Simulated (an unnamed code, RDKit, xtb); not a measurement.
**CH8B2O2Si: ranking a sample of isomers**

Which of a sample of isomers of CH8B2O2Si is the most stable in the gas at 298.15 K, and what are its properties? The sample is small against all isomers, and the most stable one of this formula need not be in it.

Plan: many cheap relaxations first (GFN2-xTB), then density-functional screening, relaxation at B3LYP-D3(BJ)/def2-SVP, vibrations (at GFN2-xTB) and a final energy. The numbers are computed, not measured.

## (1) Possible bonding patterns

Isomers were taken from a list of plausible structures; this is a sample, not all of them. That gives 4 candidates.

```tsv
label	SMILES	spin
c139	CBOBO[SiH3]	singlet
c236	B[Si@H](O)BOC	singlet
c413	BOB(C)O[SiH3]	singlet
c730	BCOBO[SiH3]	singlet
```

Candidates are built by distance geometry, with a force field where one applies, in up to four conformers (letters a to d).

## (2) Search with GFN2-xTB

All 16 starts are relaxed the same way. One of them, c730d (taken from a list of plausible isomers, embedded by distance geometry and UFF), in full:

Contents of start.xyz:

```xyz
14
c730d
C      1.175753     0.959515     0.512166
B      1.318651     2.454331    -0.037130
B      2.009131    -1.209525     0.402799
O      2.131497     0.176138    -0.153770
O      1.366058    -2.273581    -0.326877
Si    -0.220577    -2.455026     0.410893
H      2.291803     3.088873     0.321119
H      0.944909     2.673957    -1.121182
H      0.111423     0.630973     0.260656
H      1.321967     1.025634     1.612443
H      2.677948    -1.512779     1.363677
H     -0.139600    -2.455795     1.943031
H     -0.730717    -3.765355     0.030924
H     -1.103586    -1.444204    -0.100208
```

Command:

```bash
$ xtb start.xyz --gfn 2 --opt
```

The log of the run, shortened:

```text
* xtb version 6.7.1
[...]
          :  # basis functions                  38          :
[...]
          :  # electrons                        34          :
[...]
          :  Hamiltonian                  GFN2-xTB          :
[...]
          :  net charge                          0          :
          :  unpaired electrons                  0          :
[...]
   *** convergence criteria satisfied after 13 iterations ***
[...]
   *** GEOMETRY OPTIMIZATION CONVERGED AFTER 68 ITERATIONS ***
[...]
   *** convergence criteria satisfied after 3 iterations ***
[...]
         ::                     SUMMARY                     ::
         :::::::::::::::::::::::::::::::::::::::::::::::::::::
         :: total energy             -18.694585249465 Eh    ::
         :: gradient norm              0.000238283947 Eh/a0 ::
         :: HOMO-LUMO gap              5.114466285447 eV    ::
         ::.................................................::
         :: SCC energy               -18.860300758523 Eh    ::
         :: -> isotropic ES            0.090207444878 Eh    ::
         :: -> anisotropic ES          0.002701200380 Eh    ::
         :: -> anisotropic XC          0.000936993148 Eh    ::
         :: -> dispersion             -0.008687490544 Eh    ::
         :: repulsion energy           0.165715509059 Eh    ::
         :: add. restraining           0.000000000000 Eh    ::
         :: total charge               0.000000000000 e     ::
         :::::::::::::::::::::::::::::::::::::::::::::::::::::
[...]
        17        2.0000           -0.3961545             -10.7799 (HOMO)
        18                         -0.2082014              -5.6654 (LUMO)
[...]
     #   Z          covCN         q      C6AA      α(0)
     1   6 C        3.601    -0.040    21.889     6.767
     2   5 B        3.543     0.216    18.238     7.064
     3   5 B        2.539     0.430    16.426     6.983
     4   8 O        2.405    -0.195    17.216     5.604
     5   8 O        1.558    -0.414    21.191     6.211
     6  14 Si       3.548     0.516    98.677    19.136
     7   1 H        0.936    -0.111     5.969     3.820
     8   1 H        0.936    -0.110     5.919     3.804
     9   1 H        0.925     0.027     2.623     2.533
    10   1 H        0.925     0.027     2.629     2.536
    11   1 H        0.937    -0.090     5.204     3.567
    12   1 H        0.918    -0.087     5.129     3.542
    13   1 H        0.919    -0.083     4.998     3.497
    14   1 H        0.918    -0.087     5.129     3.542
[...]
     #   Z sym  total        # sym  WBO       # sym  WBO       # sym  WBO
 ---------------------------------------------------------------------------
     1   6 C    3.745 --     9 H    0.978    10 H    0.978     2 B    0.878
                             4 O    0.862
     2   5 B    3.404 --     8 H    0.963     7 H    0.962     1 C    0.878
                             4 O    0.552
     3   5 B    3.355 --     5 O    1.181     4 O    1.142    11 H    0.933
     4   8 O    2.642 --     3 B    1.142     1 C    0.862     2 B    0.552
     5   8 O    2.392 --     3 B    1.181     6 Si   1.050
     6  14 Si   3.804 --     5 O    1.050    13 H    0.896    14 H    0.895
                            12 H    0.895
     7   1 H    0.987 --     2 B    0.962
     8   1 H    0.987 --     2 B    0.963
     9   1 H    0.999 --     1 C    0.978
    10   1 H    0.999 --     1 C    0.978
[...]
molecular dipole:
                 x           y           z       tot (Debye)
 q only:       -0.591      -0.516       0.207
   full:       -0.542      -1.015       0.175       2.958
molecular quadrupole (traceless):
[...]
          | TOTAL ENERGY              -18.694585249465 Eh   |
          | GRADIENT NORM               0.000238283947 Eh/α |
          | HOMO-LUMO GAP               5.114466285447 eV   |
           -------------------------------------------------
[...]
```

## (3) The minima found

16 of the 16 relaxations converged; 4 ended on a minimum already found. 12 distinct structures remain:

```tsv
label	start	SMILES after	spin	energy (kcal/mol)	note
c139c	drawn	CBOBO[SiH3]	singlet	0.0	
c139d	drawn	CBOBO[SiH3]	singlet	0.0	
c139b	drawn	CBOBO[SiH3]	singlet	0.7	
c413d	drawn	BOB(C)O[SiH3]	singlet	1.7	
c413a	drawn	BOB(C)O[SiH3]	singlet	1.9	
c730d	drawn	[SiH3]OB[O+]1[BH2-]C1	singlet	35.1	bonds changed
c730c	drawn	BCOBO[SiH3]	singlet	40.5	
c730a	drawn	BCOBO[SiH3]	singlet	44.1	
c236d	drawn	B[Si@H](O)BOC	singlet	102.2	
c236c	drawn	B[Si@H](O)BOC	singlet	102.5	
c236a	drawn	B[Si@H](O)BOC	singlet	102.8	
c236b	drawn	B[Si@H](O)BOC	singlet	103.1
```

## (4) Screening with a density functional

A choice of the minima (the low ones first, few conformers of a pattern, up to a cap) and the lowest that fell apart get a single point at r2SCAN-D4/def2-SVP on the tight-binding geometry, and one at HF/STO-3G for comparison. The lowest singlets are also tried as triplets at the same geometry (label ending in t). Within 30 kcal/mol but not screened, among others: c139b. The first, c139c:

Contents of input.yaml:

```yaml
basis:
  gaussian:
    orbitals: def2-SVP
crystal:
  periodic: [false, false, false]
  atoms:
    - symbol: C
      position_ang: [-2.173502, 0.525548, 0.788964]
    - symbol: B
      position_ang: [-0.952143, -0.497940, 0.823128]
    - symbol: B
      position_ang: [1.332099, 0.205584, -0.244158]
    - symbol: O
      position_ang: [0.220463, -0.169026, 0.349826]
    - symbol: O
      position_ang: [1.548597, -0.024767, -1.548149]
    - symbol: Si
      position_ang: [1.008800, -0.615060, -2.949754]
    - symbol: H
      position_ang: [-3.025636, 0.094995, 0.267178]
    - symbol: H
      position_ang: [-1.921806, 1.465419, 0.304696]
    - symbol: H
      position_ang: [-2.514272, 0.749940, 1.797557]
    - symbol: H
      position_ang: [-1.086900, -1.571494, 1.302873]
    - symbol: H
      position_ang: [2.178729, 0.748606, 0.374475]
    - symbol: H
      position_ang: [0.754813, 0.557433, -3.787860]
    - symbol: H
      position_ang: [-0.213167, -1.412837, -2.801498]
    - symbol: H
      position_ang: [2.116566, -1.439237, -3.430885]
hamiltonian:
  xc: {name: r2SCAN}
  dispersion: d4
scf:
  lower_state_search: "off"
```

Command:

```bash
$ dft run input.yaml --threads 2 --pin off --max-ram 4350MiB --events-out events.jsonl --progress --plain --runs-dir runs
```

The log of the run, shortened:

```text
Warning: RAYON_NUM_THREADS=2 ignored (pool sized by the plan → 2); use --threads N
Functional definition: r2SCAN
  name "r2SCAN"
[...]
1412 factors; their error is unknown
[...]
mean field -14484.08833863 eV, -532.2804287771 hartree, gradient 9.5e-6 eV, S^2 0.000000; 0 other end points of the search recorded, 0 dependent functions left out
reference -14484.08835186 eV, -532.2804292631 hartree; 27, 27 occupied and 101, 101 virtual orbitals, 1412 factors
Total energy: -14484.15913806 eV, -532.2830306081 hartree
Checks for a lower state left out: stability, starts, cluster_reference, orbital_swaps, neighbouring_geometries, increment
```

Wall time 3.6 s (2 threads of Intel Xeon at 2.70GHz, shared host).

Relative energies in kcal/mol, each column from its lowest structure that stays in one piece:

```tsv
label	SMILES	spin	GFN2-xTB	HF/STO-3G	r2SCAN-D4/def2-SVP
c139d	CBOBO[SiH3]	singlet	0.0	0.0	0.0
c139c	CBOBO[SiH3]	singlet	0.0	0.0	0.0
c413d	BOB(C)O[SiH3]	singlet	1.7	1.0	1.2
c413a	BOB(C)O[SiH3]	singlet	1.9	1.5	1.5
c413dt	BOB(C)O[SiH3]	triplet	–	–	120.3
c139dt	CBOBO[SiH3]	triplet	–	–	128.8
```

## (5) Refinement at B3LYP-D3(BJ)/def2-SVP

3 candidates are relaxed at B3LYP-D3(BJ)/def2-SVP (chosen among the lowest in one piece, one conformer a pattern, with other spins of them). The first, c139d:

Contents of input.yaml:

```yaml
crystal:
  periodic: [false, false, false]
  atoms:
    - symbol: C
      position_ang: [0.850717, 2.106042, -0.260644]
    - symbol: B
      position_ang: [1.004884, 1.217340, 1.053358]
    - symbol: B
      position_ang: [2.266444, -1.070048, 0.924203]
    - symbol: O
      position_ang: [1.699167, 0.109763, 1.047324]
    - symbol: O
      position_ang: [1.562403, -2.156497, 0.568355]
    - symbol: Si
      position_ang: [0.134825, -2.793895, 0.167831]
    - symbol: H
      position_ang: [1.231022, 3.112316, -0.095738]
    - symbol: H
      position_ang: [1.371134, 1.686378, -1.117524]
    - symbol: H
      position_ang: [-0.198934, 2.216043, -0.526700]
    - symbol: H
      position_ang: [0.506117, 1.564473, 2.068947]
    - symbol: H
      position_ang: [3.421407, -1.197588, 1.134675]
    - symbol: H
      position_ang: [-0.356294, -3.474843, 1.366730]
    - symbol: H
      position_ang: [0.470357, -3.710705, -0.920888]
    - symbol: H
      position_ang: [-0.831587, -1.782354, -0.274466]
basis:
  gaussian:
    orbitals: def2-SVP
scf:
  lower_state_search: off
hamiltonian:
  xc: {name: B3LYP}
  dispersion: d3bj
relax:
  f_tol: 0.006
```

Command:

```bash
$ dft run input.yaml --threads 2 --pin off --max-ram 4350MiB --events-out events.jsonl --progress --plain --runs-dir runs
```

The log of the run, shortened:

```text
Warning: RAYON_NUM_THREADS=2 ignored (pool sized by the plan → 2); use --threads N
[...]
Functional definition: B3LYP
  name "B3LYP"
[...]
1379 factors; integrals over basis functions are off by at most 3.8e-4 eV
[...]
mean field -14489.65742701 eV, -532.4850890000 hartree, gradient 5.7e-6 eV, S^2 0.000000; 0 other end points of the search recorded, 0 dependent functions left out
[...]
reference -14489.65774163 eV, -532.4851005621 hartree; 27, 27 occupied and 101, 101 virtual orbitals, 1379 factors
relax step   1: F+E_penalty+E_count = -14490.10163812 eV  Δ(F+E_penalty+E_count) = +0.000e0 eV  max|allowed force component| = 1.740e0 eV/Å  Δτ_max = 0.0000 Å  (15 SCF iters, accepted)
[...]
relax step  12: F+E_penalty+E_count = -14490.33317279 eV  Δ(F+E_penalty+E_count) = -3.865e-4 eV  max|allowed force component| = 3.816e-2 eV/Å  Δτ_max = 0.0502 Å  (19 SCF iters, accepted)
[...]
Atom 5 at     0.217063    -2.755966     0.096698 Å, force     0.000716    -0.002952     0.000057 eV/Å
Atom 6 at     1.186923     3.112618     0.112911 Å, force    -0.000072     0.000053     0.000428 eV/Å
Atom 7 at     1.184091     1.778869    -1.087204 Å, force     0.000200     0.000216    -0.000053 eV/Å
Atom 8 at    -0.327204     2.314587    -0.281635 Å, force     0.000357     0.000140    -0.000346 eV/Å
Atom 9 at     0.534100     1.389417     2.169738 Å, force    -0.001161    -0.000298     0.001055 eV/Å
Atom 10 at     3.548035    -1.094410     1.043306 Å, force    -0.000787     0.000476    -0.001927 eV/Å
Atom 11 at    -0.677736    -2.502874     1.260245 Å, force    -0.000127     0.001397    -0.001227 eV/Å
Atom 12 at     0.225550    -4.203420    -0.232360 Å, force    -0.000036    -0.001449     0.000596 eV/Å
Atom 13 at    -0.255618    -1.970116    -1.077424 Å, force    -0.001651     0.002411    -0.000316 eV/Å
Dipole moment:    -0.199190     0.079302    -0.114852 e Å
Checks for a lower state left out: stability, starts, cluster_reference, orbital_swaps, neighbouring_geometries, increment
```

It took 3.3 min on 2 threads of Intel Xeon at 2.70GHz, shared host.

Energy change by step (eV): 0.0000, -0.1779, -0.2020, -0.2177, -0.2250, -0.2291, -0.2302, -0.2304, -0.2306, -0.2309, -0.2311, -0.2315, -0.2318, -0.2322, -0.2327, -0.2331, -0.2338, -0.2345, -0.2351, -0.2357, -0.2366, -0.2378, -0.2386, -0.2390, -0.2394, -0.2395, -0.2396, -0.2396, -0.2396, -0.2397.

After the run. Bond lengths: C1–B2 1.568 Å, B2–O4 1.346 Å, B3–O4 1.350 Å, B3–O5 1.358 Å, O5–Si6 1.682 Å, C1–H7 1.105 Å, C1–H8 1.101 Å, C1–H9 1.105 Å, B2–H10 1.213 Å, B3–H11 1.205 Å, Si6–H12 1.489 Å, Si6–H13 1.484 Å, Si6–H14 1.490 Å. Some angles: C1–B2–O4 121.6°, B2–O4–B3 174.6°, O4–B3–O5 120.7°, B3–O5–Si6 131.9°, C1–B2–H10 121.4°, O4–B2–H10 117.1°, B2–C1–H7 109.6°, B2–C1–H8 114.1°, B2–C1–H9 109.8°, O4–B3–H11 119.8°.

(Part 1 of 2 ends here.)
